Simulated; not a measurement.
# GaHg2: one candidate structure, part 2 of 3

Where does GaHg2 go from the start given, cubic Laves (C15) type (Fd-3m, No. 227)?

DFT PBE, scalar-relativistic, plane waves, PAW. The steps go on from the part before.

## 4. The relaxation (candidate A)

input.yaml reads:

```yaml
crystal:
  lattice:
    - [0.0, 4.2841462272, 4.2841462272]
    - [4.2841462272, 0.0, 4.2841462272]
    - [4.2841462272, 4.2841462272, 0.0]
  atoms:
    - { symbol: Ga, position: [0.5, 0.5, 0.5] }
    - { symbol: Ga, position: [0.75, 0.75, 0.75] }
    - { symbol: Hg, position: [0.125, 0.125, 0.125] }
    - { symbol: Hg, position: [0.625, 0.125, 0.125] }
    - { symbol: Hg, position: [0.125, 0.125, 0.625] }
    - { symbol: Hg, position: [0.125, 0.625, 0.125] }
basis:
  ecutwfc: 420
kpoints:
  mp_grid: { grid: [8, 8, 8] }
hamiltonian:
  xc: pbe
scf:
  occupations: { method: gaussian, width: 0.1 }
output:
  forces: true
  stress: true
  eigenvalues: true
  write_density: true
  write_potential: true
  elf: true
  volumetric_format: npy
relax:
  adjacent_minimum: "off"
  f_tol: 0.01
  max_steps: 80
  cell: { stress_tol: 0.05 }
```

On the command line:

```console
> dft run input.yaml --threads 1 --pin off --max-ram 2560MiB --backend cpu --events-out ev --progress --plain --runs-dir out
```

The log of the run:

```text
Warning: RAYON_NUM_THREADS=1 ignored (pool sized by the plan → 1); use --threads N
Engine: dft, aarch64-unknown-linux-gnu
Pseudopotentials: kind: paw
Pseudopotential: Ga, paw, valence charge 13, recommended cutoff 420 eV (normal), Ga.paw
Pseudopotential: Hg, paw, valence charge 20, recommended cutoff 420 eV (normal), Hg.paw
Functional definition: PBE
  parameter kappa = 0.804
  parameter beta = 0.06672455060314922
  exchange = pbe_x(kappa = kappa, mu = beta*pi^2/3)
  correlation = pbe_c(beta = beta)
Crystal: 6 atoms, lattice volume = 157.262 Å³
Basis set: ecut = 420 eV, 3119 PW (Γ), exchange–correlation on 90×90×90 points (8 copies of the dense FFT grid, shifted against one another)
Bands: 64, of which v1, the nominal top of the filled ones, is band 53 counted from 1 (52 counted from 0)
Symmetry: 48 space group operations
Space group: Fd-3m (ITA 227), of the structure as read, at distance tolerance 5.4e-5 Å
k-points: 29 of 512
Non-local potential: Ga, projectors of the file, l = 0: 2, l = 1: 2, l = 2: 3, l = 3: 1
Non-local potential: Hg, projectors of the file, l = 0: 3, l = 1: 2, l = 2: 2, l = 3: 1
PAW form: soft (Blöchl's): semilocal exchange-correlation on the pseudo side does not see the compensation charge
PAW one-centre angular grid: Ga, 590 points (default); XC on 64 Gauss nodes
PAW one-centre angular grid: Hg, 590 points (default); XC on 64 Gauss nodes
Initial density: superposition of atomic densities (neutral atoms: chi_scale 0, normalization atom), corrected by the library's trained network
Initial wavefunctions: pseudopotential atomic-orbital guess
Functional: x = pbe(κ = 0.804, μ = 0.2195149727645171), c = pbe(β = 0.06672455060314922)
SCF iter   1: F=—  HF=-62818.695465 eV  |F-HF|=—  |Δ(HF+E_count)|=         —  Δρ=1.59e-3  dr2=6.87e-3  ethr=1.77e-3  ⟨swp⟩=6.0  Hψ=6236  notcnv=0  defer=20
preconditioner: auto → Kerker (q_TF=auto, 2.555 Å⁻¹)  [metal: Δε(μ)=0.038 eV  Ē_g=12.066 eV  σ=0.100 eV  W_gap=0.21  n_scr=58 (ndim 8)  ℏωp=25.5 eV  f_vac=0.000  D(μ)=3.20/eV (n_scr^D=14)]
SCF iter   2: F=—  HF=-62818.697485 eV  |F-HF|=—  |Δ(HF+E_count)|=   2.02e-3  Δρ=1.08e-3  dr2=3.61e-3  ethr=6.48e-6  ⟨swp⟩=2.0  Hψ=2846  notcnv=0  defer=24
SCF iter   3: F=—  HF=-62818.696865 eV  |F-HF|=—  |Δ(HF+E_count)|=   6.20e-4  Δρ=4.43e-4  dr2=4.16e-4  ethr=3.40e-6  ⟨swp⟩=2.0  Hψ=2814  notcnv=0  defer=24
SCF iter   4: F=—  HF=-62818.696645 eV  |F-HF|=—  |Δ(HF+E_count)|=   2.20e-4  Δρ=2.20e-4  dr2=1.23e-4  ethr=3.92e-7  ⟨swp⟩=2.0  Hψ=2680  notcnv=0  defer=24
SCF iter   5: F=—  HF=-62818.696645 eV  |F-HF|=—  |Δ(HF+E_count)|=   5.18e-7  Δρ=7.94e-5  dr2=7.42e-6  ethr=1.16e-7  ⟨swp⟩=2.0  Hψ=2527  notcnv=0  defer=24
SCF iter   6: F=—  HF=-62818.696778 eV  |F-HF|=—  |Δ(HF+E_count)|=   1.34e-4  Δρ=2.06e-5  dr2=4.43e-7  ethr=7.00e-9  ⟨swp⟩=2.0  Hψ=3168  notcnv=0  defer=24
SCF iter   7: F=-62818.696779 eV  HF=-62818.696779 eV  |F-HF|=3.15e-8  |Δ(HF+E_count)|=   5.17e-7  Δρ=6.29e-6  dr2=6.52e-8  ethr=9.43e-11  ⟨swp⟩=12.8  Hψ=12696  notcnv=0
SCF 1 converged in 7 iterations: F = -62818.696779 eV  dr2 = 6.52e-8
relax step   1: F+E_penalty+E_count = -62818.69677886 eV  Δ(F+E_penalty+E_count) = +0.000e0 eV  max|allowed force component| = 2.217e-18 eV/Å  Δτ_max = 0.0000 Å  P = -0.128 GPa  Ω = 157.262 Å³  (7 SCF iters, dr2 threshold 1.00e-7 eV, accepted)
Crystal: 6 atoms, lattice volume = 156.771 Å³
Initial density: handed on by an earlier stage of this run
Initial wavefunctions: those handed on with the density
iter 1 solved again at ethr=1.10e-7 eV; its pass at ethr=3.10e-3 eV (dr2=1.17e-4 eV) is discarded
SCF iter   1: F=—  HF=-62818.697079 eV  |F-HF|=—  |Δ(HF+E_count)|=         —  Δρ=1.88e-4  dr2=1.70e-4  ethr=1.10e-7  ⟨swp⟩=2.1  Hψ=7410  notcnv=0
preconditioner: auto → Kerker (q_TF=auto, 2.556 Å⁻¹)  [metal: Δε(μ)=0.034 eV  Ē_g=12.094 eV  σ=0.100 eV  W_gap=0.19  n_scr=58 (ndim 8)  ℏωp=25.5 eV  f_vac=0.000  D(μ)=3.19/eV (n_scr^D=14)]
SCF iter   2: F=—  HF=-62818.697074 eV  |F-HF|=—  |Δ(HF+E_count)|=   4.70e-6  Δρ=1.00e-4  dr2=6.60e-5  ethr=1.10e-7  ⟨swp⟩=1.0  Hψ=1857  notcnv=0
SCF iter   3: F=—  HF=-62818.697051 eV  |F-HF|=—  |Δ(HF+E_count)|=   2.35e-5  Δρ=3.97e-5  dr2=7.63e-6  ethr=6.22e-8  ⟨swp⟩=2.3  Hψ=2482  notcnv=0
SCF iter   4: F=—  HF=-62818.697158 eV  |F-HF|=—  |Δ(HF+E_count)|=   1.07e-4  Δρ=2.43e-5  dr2=8.63e-7  ethr=7.19e-9  ⟨swp⟩=2.0  Hψ=2935  notcnv=0
SCF iter   5: F=—  HF=-62818.697157 eV  |F-HF|=—  |Δ(HF+E_count)|=   9.09e-7  Δρ=7.78e-6  dr2=1.26e-7  ethr=8.14e-10  ⟨swp⟩=2.0  Hψ=2886  notcnv=0
SCF iter   6: F=-62818.697157 eV  HF=-62818.697157 eV  |F-HF|=3.14e-9  |Δ(HF+E_count)|=   7.93e-9  Δρ=3.01e-6  dr2=1.34e-8  ethr=3.87e-11  ⟨swp⟩=7.6  Hψ=10548  notcnv=0
SCF 2 converged in 6 iterations: F = -62818.697157 eV  dr2 = 1.34e-8
relax step   2: F+E_penalty+E_count = -62818.69715686 eV  Δ(F+E_penalty+E_count) = -3.780e-4 eV  max|allowed force component| = 2.833e-17 eV/Å  Δτ_max = 0.0000 Å  P = -0.035 GPa  Ω = 156.771 Å³  energy of the carried Pulay correction = +1.275e-4 eV  (6 SCF iters, dr2 threshold 4.10e-8 eV, accepted)
Initial wavefunctions: pseudopotential atomic-orbital guess (no wavefunctions were taken with the density)
iter 1 solved again at ethr=2.19e-8 eV; its pass at ethr=3.10e-3 eV (dr2=2.33e-5 eV) is discarded
SCF iter   1: F=—  HF=-62818.696926 eV  |F-HF|=—  |Δ(HF+E_count)|=         —  Δρ=5.21e-6  dr2=1.53e-8  ethr=2.19e-8  ⟨swp⟩=3.5  Hψ=11664  notcnv=0
preconditioner: auto → Kerker (q_TF=auto, 2.556 Å⁻¹)  [metal: Δε(μ)=0.033 eV  Ē_g=12.096 eV  σ=0.100 eV  W_gap=0.19  n_scr=58 (ndim 8)  ℏωp=25.5 eV  f_vac=0.000  D(μ)=3.18/eV (n_scr^D=14)]
SCF iter   2: F=—  HF=-62818.697056 eV  |F-HF|=—  |Δ(HF+E_count)|=   1.30e-4  Δρ=3.44e-6  dr2=9.60e-9  ethr=1.45e-11  ⟨swp⟩=2.2  Hψ=3327  notcnv=0
SCF iter   3: F=—  HF=-62818.697056 eV  |F-HF|=—  |Δ(HF+E_count)|=   2.37e-9  Δρ=1.26e-6  dr2=2.59e-9  ethr=9.06e-12  ⟨swp⟩=2.0  Hψ=2707  notcnv=0
SCF iter   4: F=—  HF=-62818.697056 eV  |F-HF|=—  |Δ(HF+E_count)|=  7.28e-11  Δρ=4.51e-7  dr2=5.40e-10  ethr=2.44e-12  ⟨swp⟩=2.0  Hψ=2934  notcnv=0
SCF iter   5: F=—  HF=-62818.697056 eV  |F-HF|=—  |Δ(HF+E_count)|=  1.16e-10  Δρ=1.95e-7  dr2=9.07e-11  ethr=1.00e-12  ⟨swp⟩=2.0  Hψ=2939  notcnv=0
SCF iter   6: F=-62818.697056 eV  HF=-62818.697056 eV  |F-HF|=0.00e0  |Δ(HF+E_count)|=  1.46e-11  Δρ=5.68e-8  dr2=7.49e-12  ethr=1.00e-12  ⟨swp⟩=5.9  Hψ=7713  notcnv=0
SCF 3 converged in 6 iterations: F = -62818.697056 eV  dr2 = 7.49e-12
relax step   3: F+E_penalty+E_count = -62818.69705598 eV  Δ(F+E_penalty+E_count) = +1.009e-4 eV  max|allowed force component| = 2.872e-17 eV/Å  Δτ_max = 0.0000 Å  P = -0.035 GPa  Ω = 156.771 Å³  stress off target by 3.51e-2 GPa  SCF on the basis re-selected at this cell (its energy is not comparable with the rows above)  (6 SCF iters)
basis re-selected at this cell: Δ(F+E_penalty+E_count) = +1.009e-4 eV, ΔP = +0.000 GPa vs the last step (what re-selecting the basis moved, of the pressure what is left beyond the Pulay correction that the steps carried, after the strain that the cell walked since its last selection, with what the two solves' SCF thresholds leave and, on support functions, any second-order correction that the steps lacked; it is no measure of the basis error at this ecutwfc). This SCF's stress stands 3.51e-2 GPa from its target on what of the cell is left free (relax.cell.stress_tol is 5.00e-2 GPa) and its largest allowed force component is 2.87e-17 eV/Å (relax.f_tol is 1.00e-2 eV/Å): within both
SCF converged after 6 iterations
Free energy (F): -62818.697056 eV
Harris-Foulkes:  -62818.697056 eV  (|F-HF|=0.00e0)
Internal energy: -62818.681154 eV  (E = F + TS)
E sigma→0 (E₀):  -62818.689105 eV
Entropy (-TS):   -0.015902 eV (-2.650 meV/atom)
Fermi energy:    10.874460 eV
--- Per-component energies (eV) ---
  E_band       = -1916.461189
  E_kinetic    = 2640.400597
  E_local      = -15752.970458  (includes V_loc(G=0)·N_el)
  E_nonlocal   = 1128.797747
  E_hartree    = 6900.484889
  E_xc         = -1019.622660
  E_vxc        = -1163.590500  (∫ρ·V_xc dr)
  E_paw        = -43743.764151  (= ΣΔE_a)
  E_vpaw       = -2570.072061  (= ΣTr[D̂ρ^β])
  E_aug_tail   = 0.003468  (compensation charges beyond the density's cutoff)
  E_ewald      = -12972.010586
  E_smearing   = -0.015902  (= −TS)
  E_closure    = -0.000000  (closes the sum)
  Σ components = -62818.697056   (vs F -62818.697056, Δ=0.00e0)
--- Forces (eV/Å), atoms counted from 1 ---
  atom   1  Ga    -0.00000000    -0.00000000    -0.00000000
  atom   2  Ga     0.00000000     0.00000000     0.00000000
  atom   3  Hg    -0.00000000    -0.00000000     0.00000000
  atom   4  Hg    -0.00000000     0.00000000    -0.00000000
  atom   5  Hg    -0.00000000     0.00000000    -0.00000000
  atom   6  Hg    -0.00000000    -0.00000000    -0.00000000
  max |Σ_I F_I| component: 2.31e-18 eV/Å
--- Stress (GPa, compression-positive) ---
       -0.035092      -0.000000      -0.000000
       -0.000000      -0.035092      -0.000000
       -0.000000      -0.000000      -0.035092
  P = ⅓ Tr σ = -0.0351 GPa (-0.351 kbar)
--- Band table (eV; the first three rows and the last of 29) ---
  k-point 0: bands = ["-104.0830", "-104.0807", "-104.0807", "-104.0807", "-52.5949", "-52.5470", "-52.5470", "-52.5470", "-52.5209", "-52.5209", "-52.5059", "-52.5059", "-52.5059", "-52.4980", "-52.4980", "-52.4980", "-4.1088", "-4.1088", "-4.1088", "-4.1068", "-4.1068", "-4.0899", "-4.0899", "-4.0888", "-4.0888", "-4.0888", "1.6021", "2.6634", "2.8842", "2.8842", "2.8842", "3.2032", "3.2032", "3.5527", "3.5527", "3.5527", "4.4194", "4.4194", "4.4194", "4.4965", "4.4965", "4.5486", "4.5486", "4.5486", "5.2380", "5.2380", "5.2380", "6.9513", "7.7147", "9.8975", "10.0373", "10.0373", "10.0373", "10.2490", "10.2490", "10.2490", "12.3604", "12.3604", "12.3604", "12.7000", "12.7000", "17.4164", "17.4164", "17.4164"]
  k-point 1: bands = ["-104.0829", "-104.0808", "-104.0807", "-104.0807", "-52.5933", "-52.5473", "-52.5465", "-52.5465", "-52.5205", "-52.5205", "-52.5073", "-52.5061", "-52.5061", "-52.4987", "-52.4987", "-52.4980", "-4.1096", "-4.1096", "-4.1084", "-4.1058", "-4.1058", "-4.0910", "-4.0910", "-4.0892", "-4.0879", "-4.0879", "1.6885", "2.7325", "2.9016", "2.9261", "2.9261", "3.2295", "3.2295", "3.5386", "3.5838", "3.5838", "4.3943", "4.3943", "4.4181", "4.4727", "4.4783", "4.4783", "4.5450", "4.5450", "5.1379", "5.1379", "5.2380", "6.8611", "7.4112", "8.8297", "9.6863", "9.6863", "10.0631", "10.7343", "10.7343", "11.6266", "11.6266", "11.8232", "12.7694", "13.7116", "13.7116", "16.8221", "17.3063", "17.3063"]
  k-point 2: bands = ["-104.0828", "-104.0810", "-104.0807", "-104.0807", "-52.5889", "-52.5482", "-52.5451", "-52.5451", "-52.5193", "-52.5193", "-52.5109", "-52.5070", "-52.5070", "-52.5004", "-52.5004", "-52.4980", "-4.1104", "-4.1104", "-4.1078", "-4.1046", "-4.1046", "-4.0923", "-4.0923", "-4.0900", "-4.0870", "-4.0870", "1.9161", "2.9367", "2.9644", "3.0177", "3.0177", "3.3290", "3.3290", "3.5149", "3.6777", "3.6777", "4.2625", "4.2930", "4.2930", "4.4148", "4.4525", "4.4525", "4.5363", "4.5363", "4.8766", "4.8766", "5.2380", "6.1425", "7.1232", "8.1274", "9.4522", "9.4522", "10.4714", "10.5892", "10.5892", "11.8753", "11.8753", "13.5623", "13.8393", "15.0068", "15.0068", "15.6905", "16.7506", "16.7506"]
  k-point 28: bands = ["-104.0819", "-104.0819", "-104.0807", "-104.0807", "-52.5667", "-52.5667", "-52.5386", "-52.5386", "-52.5178", "-52.5178", "-52.5129", "-52.5129", "-52.5060", "-52.5060", "-52.5028", "-52.5028", "-4.1131", "-4.1131", "-4.1016", "-4.1016", "-4.0989", "-4.0989", "-4.0958", "-4.0958", "-4.0841", "-4.0841", "2.9588", "2.9588", "3.2427", "3.2427", "3.5460", "3.5460", "3.6677", "3.6677", "3.9365", "3.9365", "3.9454", "3.9454", "4.1715", "4.1715", "4.3053", "4.3053", "4.3890", "4.3890", "4.5749", "4.5749", "5.2916", "5.2916", "5.5866", "5.5866", "9.1308", "9.1308", "10.8560", "10.8560", "13.5858", "13.5858", "14.4690", "14.4690", "14.8207", "14.8207", "15.6993", "15.6993", "17.6899", "17.6899"]
--- Relaxed structure (2 steps of the walk, 2 accepted, 1 SCFs on fresh bases) ---
  F+E_penalty+E_count = -62818.69705598 eV   max|allowed force component| = 2.872e-17 eV/Å   (the final SCF, on the basis selected at the relaxed cell)
  cell:  # Å, volume = 156.7712 Å³
    - [2.9298389189149645e-34, 4.279687677005455, 4.279687677005455]
    - [4.279687677005455, 2.5476860164477963e-35, 4.279687677005455]
    - [4.279687677005455, 4.279687677005455, 3.694144723849303e-34]
  atoms:
    - { symbol: Ga, position: [0.5, 0.5, 0.5] }
    - { symbol: Ga, position: [0.75, 0.75, 0.75] }
    - { symbol: Hg, position: [0.125, 0.125, 0.125] }
    - { symbol: Hg, position: [0.6250000000000001, 0.125, 0.12499999999999994] }
    - { symbol: Hg, position: [0.125, 0.125, 0.6250000000000001] }
    - { symbol: Hg, position: [0.125, 0.6250000000000001, 0.12499999999999994] }
```

Wall time 41 s (1 thread of Arm Neoverse V2, shared host); peak memory 0.55 GiB.

Relaxation path:

| step | E - E(step 1) (eV/cell) | largest force component (eV/Å) | pressure (GPa) | volume (Å³) |
| --- | --- | --- | --- | --- |
| 1 | 0.0000 | 0.0000 | -0.13 | 157.26 |
| 2 | -0.0004 | 0.0000 | -0.04 | 156.77 |
| 3 | -0.0003 | 0.0000 | -0.04 | 156.77 |

Step 1 is the start. Step 3 repeats the geometry before it on a plane-wave basis chosen anew for that cell, so its energy need not be comparable with the rows above.

Lengths and angles in the start's conventional setting:

|  | before | after | change |
| --- | --- | --- | --- |
| a (Å) | 8.568 | 8.559 | -0.1 % |
| b (Å) | 8.568 | 8.559 | -0.1 % |
| c (Å) | 8.568 | 8.559 | -0.1 % |
| volume (Å³/atom) | 26.21 | 26.13 | -0.3 % |
| shortest distance (Å) | 3.029 | 3.026 | -0.1 % |
| space group (0.01 Å) | Fd-3m | Fd-3m | same |

The run keeps the 48 symmetry operations of the start, so it could not have lowered the symmetry.

Axes a, b and c in the maps are those of this run's conventional cell (a, b, c = 8.559, 8.559, 8.559 Å).

Density in a lattice plane of the grid's cell (edges 8.56 and 8.56 Å, at 0.125 of the third edge), which holds Hg.

Ten even steps from '0' (0.05 e/Å³) to '9' (13.89 e/Å³):
```
000000000000000000002320
000000000000000000026962
000000000000000000026962
000000000000000000002320
000000000000000000000000
000000000000002320000000
000000000000026962000000
000000000000026962000000
000000000000002320000000
000000000000000000000000
000000002320000000000000
000000026962000000000000
000000026962000000000000
000000002320000000000000
000000000000000000000000
002320000000000000000000
026962000000000000000000
026962000000000000000000
002320000000000000000000
000000000000000000000000
```
Columns run along the first of these edges and rows up along the second, over one cell in 24 and 20 even steps from the bottom left corner. Atoms in the plane (fractional): Hg at (0.12, 0.12), Hg at (0.62, 0.62), Hg at (0.38, 0.38), Hg at (0.88, 0.88).

ELF in the same plane.

Values, 12 rows by 12 columns:
```
0.30 0.15 0.13 0.13 0.12 0.27 0.33 0.23 0.13 0.31 0.53 0.53
0.31 0.13 0.23 0.33 0.27 0.12 0.13 0.13 0.15 0.30 0.53 0.53
0.22 0.13 0.33 0.34 0.33 0.13 0.22 0.31 0.30 0.19 0.30 0.31
0.13 0.12 0.27 0.33 0.23 0.13 0.31 0.53 0.53 0.30 0.15 0.13
0.33 0.27 0.12 0.13 0.13 0.15 0.30 0.53 0.53 0.31 0.13 0.23
0.34 0.33 0.13 0.22 0.31 0.30 0.19 0.30 0.31 0.22 0.13 0.33
0.33 0.23 0.13 0.31 0.53 0.53 0.30 0.15 0.13 0.13 0.12 0.27
0.13 0.13 0.15 0.30 0.53 0.53 0.31 0.13 0.23 0.33 0.27 0.12
0.22 0.31 0.30 0.19 0.30 0.31 0.22 0.13 0.33 0.34 0.33 0.13
0.31 0.53 0.53 0.30 0.15 0.13 0.13 0.12 0.27 0.33 0.23 0.13
0.30 0.53 0.53 0.31 0.13 0.23 0.33 0.27 0.12 0.13 0.13 0.15
0.19 0.30 0.31 0.22 0.13 0.33 0.34 0.33 0.13 0.22 0.31 0.30
```
Columns run along the first of these edges and rows up along the second, over one cell in 12 and 12 even steps from the bottom left corner. Atoms in the plane (fractional): Hg at (0.12, 0.12), Hg at (0.62, 0.62), Hg at (0.38, 0.38), Hg at (0.88, 0.88).

Both are smooth fields of the valence electrons: close to the nuclei they are not physical.

## 5. Variant: occupations.method methfessel_paxton, occupations.width 0.05

input.yaml reads:

```yaml
crystal:
  lattice:
    - [0.0, 4.279687677, 4.279687677]
    - [4.279687677, 0.0, 4.279687677]
    - [4.279687677, 4.279687677, 0.0]
  atoms:
    - { symbol: Ga, position: [0.5, 0.5, 0.5] }
    - { symbol: Ga, position: [0.75, 0.75, 0.75] }
    - { symbol: Hg, position: [0.125, 0.125, 0.125] }
    - { symbol: Hg, position: [0.625, 0.125, 0.125] }
    - { symbol: Hg, position: [0.125, 0.125, 0.625] }
    - { symbol: Hg, position: [0.125, 0.625, 0.125] }
basis:
  ecutwfc: 420
kpoints:
  mp_grid: { grid: [8, 8, 8] }
hamiltonian:
  xc: pbe
scf:
  occupations: { method: methfessel_paxton, width: 0.05 }
output:
  forces: true
  eigenvalues: true
  stress: true
```

On the command line:

```console
> dft run input.yaml --threads 1 --pin off --max-ram 2560MiB --backend cpu --events-out ev --progress --plain --runs-dir out
```

The log of the run, shortened:

```text
Warning: RAYON_NUM_THREADS=1 ignored (pool sized by the plan → 1); use --threads N
[...]
Pseudopotentials: kind: paw
Pseudopotential: Ga, paw, valence charge 13, recommended cutoff 420 eV (normal), Ga.paw
Pseudopotential: Hg, paw, valence charge 20, recommended cutoff 420 eV (normal), Hg.paw
Functional definition: PBE
[...]
Crystal: 6 atoms, lattice volume = 156.771 Å³
[...]
  atom   3  Hg     0.00000000    -0.00000000    -0.00000000
  atom   4  Hg     0.00000000    -0.00000000     0.00000000
  atom   5  Hg     0.00000000     0.00000000    -0.00000000
  atom   6  Hg     0.00000000    -0.00000000    -0.00000000
[...]
--- Stress (GPa, compression-positive) ---
       -0.055858      -0.000000       0.000000
        0.000000      -0.055858       0.000000
       -0.000000       0.000000      -0.055858
  P = ⅓ Tr σ = -0.0559 GPa (-0.559 kbar)
--- Band table (eV; the first three rows and the last of 29) ---
[...]
```

It took 11 s on 1 thread of Arm Neoverse V2, shared host; peak memory 0.53 GiB.

```tsv
run	ending	energy change	pressure (GPa)	gap (eV)	force (eV/Å)	cycles	time
step 4	converged	0	0.0	0.00	0.00	-	41 s
variant	converged	+0.1 meV/atom (σ→0)	-0.1	0.00	0.00	7	11 s
```

Changing the smearing leaves the energy as it was (+0.1 meV/atom).

## 6. Reference for the rattle test (candidate A)

input.yaml reads:

```yaml
crystal:
  lattice:
    - [0.0, 4.279687677, 4.279687677]
    - [4.279687677, 0.0, 4.279687677]
    - [4.279687677, 4.279687677, 0.0]
  atoms:
    - { symbol: Ga, position: [0.5, 0.5, 0.5] }
    - { symbol: Ga, position: [0.75, 0.75, 0.75] }
    - { symbol: Hg, position: [0.125, 0.125, 0.125] }
    - { symbol: Hg, position: [0.625, 0.125, 0.125] }
    - { symbol: Hg, position: [0.125, 0.125, 0.625] }
    - { symbol: Hg, position: [0.125, 0.625, 0.125] }
basis:
  ecutwfc: 420
kpoints:
  mp_grid: { grid: [6, 6, 6] }
hamiltonian:
  xc: pbe
scf:
  occupations: { method: gaussian, width: 0.1 }
output:
  forces: true
  stress: true
  eigenvalues: true
```

On the command line:

```console
> dft run input.yaml --threads 1 --pin off --max-ram 2560MiB --backend cpu --events-out ev --progress --plain --runs-dir out
```

The log of the run, shortened:

```text
Warning: RAYON_NUM_THREADS=1 ignored (pool sized by the plan → 1); use --threads N
[...]
Pseudopotentials: kind: paw
Pseudopotential: Ga, paw, valence charge 13, recommended cutoff 420 eV (normal), Ga.paw
Pseudopotential: Hg, paw, valence charge 20, recommended cutoff 420 eV (normal), Hg.paw
Functional definition: PBE
[...]
Crystal: 6 atoms, lattice volume = 156.771 Å³
[...]
  atom   3  Hg     0.00000000    -0.00000000    -0.00000000
  atom   4  Hg     0.00000000    -0.00000000     0.00000000
  atom   5  Hg     0.00000000    -0.00000000     0.00000000
  atom   6  Hg     0.00000000    -0.00000000    -0.00000000
[...]
--- Stress (GPa, compression-positive) ---
        0.003277       0.000000       0.000000
        0.000000       0.003277      -0.000000
        0.000000       0.000000       0.003277
  P = ⅓ Tr σ = 0.0033 GPa (0.033 kbar)
--- Band table (eV; the first three rows and the last of 16) ---
[...]
```

Run time: 6.2 s. Hardware: 1 thread of Arm Neoverse V2, shared host; peak memory 0.46 GiB.

(Continued in part 3 of 3.)
